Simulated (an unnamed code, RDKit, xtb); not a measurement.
# C4H6F2SSe: which of the isomers drawn lies lowest?, part 2 of 2

A sample of isomers of C4H6F2SSe is drawn. Aim: find which of them has the lowest free energy at 298.15 K, then its properties. The sample is small against all isomers, and the most stable one of this formula need not be in it.

xtb, the unnamed code and PySCF; isolated molecules.

## (10) c803a at MP2/def2-TZVPP

Input file input.yaml:

```yaml
crystal:
  periodic: [false, false, false]
  atoms:
    - {symbol: C, position_ang: [-1.807042, -1.309357, -0.637044]}
    - {symbol: C, position_ang: [-1.563067, -0.443909, 0.590813]}
    - {symbol: C, position_ang: [-0.811703, 0.849990, 0.278554]}
    - {symbol: C, position_ang: [1.127720, -0.406664, 1.626422]}
    - {symbol: F, position_ang: [-2.538064, -0.596243, -1.547355]}
    - {symbol: F, position_ang: [-2.540671, -2.399199, -0.296958]}
    - {symbol: S, position_ang: [0.970762, 0.499380, 0.059734]}
    - {symbol: Se, position_ang: [-0.534847, -1.452533, 1.962190]}
    - {symbol: H, position_ang: [-0.874457, -1.639272, -1.123120]}
    - {symbol: H, position_ang: [-2.547730, -0.216336, 1.029123]}
    - {symbol: H, position_ang: [-1.177602, 1.296893, -0.658637]}
    - {symbol: H, position_ang: [-0.954629, 1.580603, 1.089003]}
    - {symbol: H, position_ang: [1.973497, -1.102378, 1.540815]}
    - {symbol: H, position_ang: [1.293084, 0.274205, 2.473317]}
basis:
  gaussian:
    orbitals: def2-TZVPP
correlation:
  method: mp2
  frozen_orbitals: {S: 5, H: 0, C: 1, F: 1, Se: 9}
```

On the command line:

```bash
dft run input.yaml --threads 4 --pin off --max-ram 7830MiB --events-out events.jsonl --progress --plain --runs-dir runs
```

Output:

```text
Warning: RAYON_NUM_THREADS=4 ignored (pool sized by the plan → 4); use --threads N
Functional definition: HF
  name "HF"
  exchange = exact_x
  correlation = 0
2230 factors; integrals over basis functions are off by at most 9.8e-4 eV
mean field evaluation 1: about -85748.8267 eV, gradient 3.8e1 eV
mean field evaluation 2: about -85749.2826 eV, gradient 3.8e1 eV
mean field evaluation 4: about -85752.9942 eV, gradient 5.2e0 eV
mean field evaluation 8: about -85753.0841 eV, gradient 2.9e-1 eV
mean field evaluation 16: about -85753.0846 eV, gradient 1.4e-6 eV
mean field -85753.08458942 eV, -3151.3677331327 hartree, gradient 1.4e-6 eV, S^2 0.000000; 0 other end points of the search recorded, 0 dependent functions left out
20 core orbitals not correlated: weight in the atoms' cores, before any rotation towards them, 1.000 or more for the frozen orbitals, at most 0.000 for the correlated occupied ones
reference -85753.08458942 eV, -3151.3677331327 hartree; 29, 29 occupied and 311, 311 virtual orbitals, 2230 factors
second order -43.93826076 eV of doubles, -0.00000000 eV of singles
Total energy: -85797.02285018 eV, -3152.9824344332 hartree
```

It took 6.6 s on 4 threads of AMD EPYC 9R45 (Zen 5), shared host; peak memory 1.6 GiB.

## (11) c806a at CCSD(T)/def2-SVP

Input file input.yaml:

```yaml
crystal:
  periodic: [false, false, false]
  atoms:
    - symbol: C
      position_ang: [-1.731835, 0.572112, 0.523619]
    - symbol: C
      position_ang: [-0.662771, 0.191572, -0.494964]
    - symbol: C
      position_ang: [-0.468651, -1.307730, -0.693121]
    - symbol: C
      position_ang: [-0.026914, -0.897779, 2.180943]
    - symbol: F
      position_ang: [-2.968925, 0.433510, -0.031666]
    - symbol: F
      position_ang: [-1.596664, 1.896881, 0.811126]
    - symbol: S
      position_ang: [-1.776477, -0.426120, 2.070592]
    - symbol: Se
      position_ang: [0.585009, -2.144262, 0.764208]
    - symbol: H
      position_ang: [0.281868, 0.678346, -0.209639]
    - symbol: H
      position_ang: [-0.994566, 0.661964, -1.436663]
    - symbol: H
      position_ang: [0.102741, -1.503633, -1.610706]
    - symbol: H
      position_ang: [-1.437589, -1.820767, -0.772113]
    - symbol: H
      position_ang: [0.082992, -1.427067, 3.137201]
    - symbol: H
      position_ang: [0.613164, -0.005497, 2.205564]
basis:
  gaussian: {orbitals: def2-SVP}
correlation: {method: ccsd_t, frozen_orbitals: {S: 5, H: 0, C: 1, F: 1, Se: 9}}
```

On the command line:

```bash
dft run input.yaml --threads 4 --pin off --max-ram 7830MiB --events-out events.jsonl --progress --plain --runs-dir runs
```

Output, shortened:

```text
Warning: RAYON_NUM_THREADS=4 ignored (pool sized by the plan → 4); use --threads N
[... 2 set-up lines as earlier in the session ...]
[...]
1620 factors; integrals over basis functions are off by at most 1.2e-3 eV
[...]
mean field -85729.37770286 eV, -3150.4965211210 hartree, gradient 1.9e-6 eV, S^2 0.000000; 0 other end points of the search recorded, 0 dependent functions left out
20 core orbitals not correlated: weight in the atoms' cores, before any rotation towards them, 1.000 or more for the frozen orbitals, at most 0.000 for the correlated occupied ones
reference -85729.37770286 eV, -3150.4965211210 hartree; 29, 29 occupied and 115, 115 virtual orbitals, 1620 factors
second order -34.93982221 eV of doubles, -0.00000000 eV of singles
cycle   1  -35.33970098 eV  change   -4.0e-1 eV  update   1.3e-1
[...]
cycle   9  -36.37243125 eV  change   -6.0e-6 eV  update   2.6e-5
perturbative correction -1.09241118 eV, -0.0401453704 hartree
Total energy: -85766.84254529 eV, -3151.8733286857 hartree
```

It took 31 s on 4 threads of AMD EPYC 9R45 (Zen 5), shared host; peak memory 1.9 GiB.

For c353b the log finds that unrestricted Hartree-Fock orbitals lie lower, a sign to watch the closed-shell reference there.

## (12) The ranking

Energies in kcal/mol from c803a; G adds the thermal terms to the CCSD(T)/def2-SVP + MP2/def2-TZVPP - MP2/def2-SVP energy. The columns left of the relaxed level are at the tight-binding geometries.

```tsv
label	SMILES	spin	GFN2-xTB	HF/STO-3G	r2SCAN-D4/def2-SVP	B3LYP/def2-SVP	HF/def2-SVP	MP2/def2-SVP	CCSD(T)/def2-SVP + MP2/def2-TZVPP - MP2/def2-SVP	G	share at equilibrium	T1
c803a	FC(F)[C@@H]1CSC[Se]1	singlet	0.0	0.0	0.0	0.0	0.0	0.0	0.0	0.0	100.0 %	0.010
c806a	FC1(F)CC[Se]CS1	singlet	2.2	-2.4	1.6	2.9	6.2	5.1	4.4	4.8	< 0.1 %	0.010
c858b	FC1(F)CCSC[Se]1	singlet	0.4	0.1	3.6	4.6	8.7	7.6	6.3	6.8	< 0.1 %	0.010
c839a	FC1(F)CSCC[Se]1	singlet	1.3	1.4	4.5	5.5	9.0	8.1	7.4	7.8	< 0.1 %	0.010
c353b	CC(=S)[C@H]([SeH])C(F)F	singlet	12.0	51.0	11.6	9.3	8.9	8.9	14.0	9.7	< 0.1 %	0.013
```

Lowest found: c803a, `FC(F)[C@@H]1CSC[Se]1`, a singlet. Bond lengths: C1–C2 1.522 Å, C2–C3 1.528 Å, C1–F5 1.368 Å, C1–F6 1.357 Å, C3–S7 1.830 Å, C4–S7 1.817 Å, C2–Se8 1.989 Å, C4–Se8 1.993 Å, C1–H9 1.102 Å, C2–H10 1.102 Å, C3–H11 1.101 Å, C3–H12 1.100 Å, C4–H13 1.098 Å, C4–H14 1.099 Å. Some angles: C1–C2–C3 113.3°, C1–C2–Se8 110.5°, C3–C2–Se8 108.4°, C2–C1–F5 109.0°, C2–C1–F6 109.9°, F5–C1–F6 107.2°, C2–C3–S7 109.9°, C3–S7–C4 94.4°, S7–C4–Se8 109.6°, C2–Se8–C4 92.8°.

```xyz
14

C    -1.8070   -1.3094   -0.6370
C    -1.5631   -0.4439    0.5908
C    -0.8117    0.8500    0.2786
C     1.1277   -0.4067    1.6264
F    -2.5381   -0.5962   -1.5474
F    -2.5407   -2.3992   -0.2970
S     0.9708    0.4994    0.0597
Se   -0.5348   -1.4525    1.9622
H    -0.8745   -1.6393   -1.1231
H    -2.5477   -0.2163    1.0291
H    -1.1776    1.2969   -0.6586
H    -0.9546    1.5806    1.0890
H     1.9735   -1.1024    1.5408
H     1.2931    0.2742    2.4733
```

## (13) Results

This closing draws on all 2 parts.

| quantity | value |
| --- | --- |
| lowest structure found | FC(F)[C@@H]1CSC[Se]1, singlet |
| next finalist | FC1(F)CC[Se]CS1, singlet, 4.8 kcal/mol higher in G |
| share at equilibrium, among the finalists | 100.0 % |
| funnel | 42 starts, 42 minima at GFN2-xTB, 18 screening runs, 5 relaxed, 5 ranked |

**Reading.** The search ends on `FC(F)[C@@H]1CSC[Se]1`. The margin of 4.8 kcal/mol over the next finalist is beyond the usual error of the last level; it says nothing of structures that weren't ranked. GFN2-xTB, r2SCAN-D4/def2-SVP, B3LYP/def2-SVP, HF/def2-SVP and MP2/def2-SVP already put its bonding pattern lowest among the structures in one piece; HF/STO-3G favours the singlet FC1(F)CC[Se]CS1. 19 minima inside the window were never screened. Lowest found is not proven lowest: the search is finite, and each finalist counts with one conformer. Only 13 drawn patterns were tried, so whole families of isomers are missing, and the result ranks this sample alone. The lowest isomer need not be the one that is made and kept in a bottle, which depends on barriers.
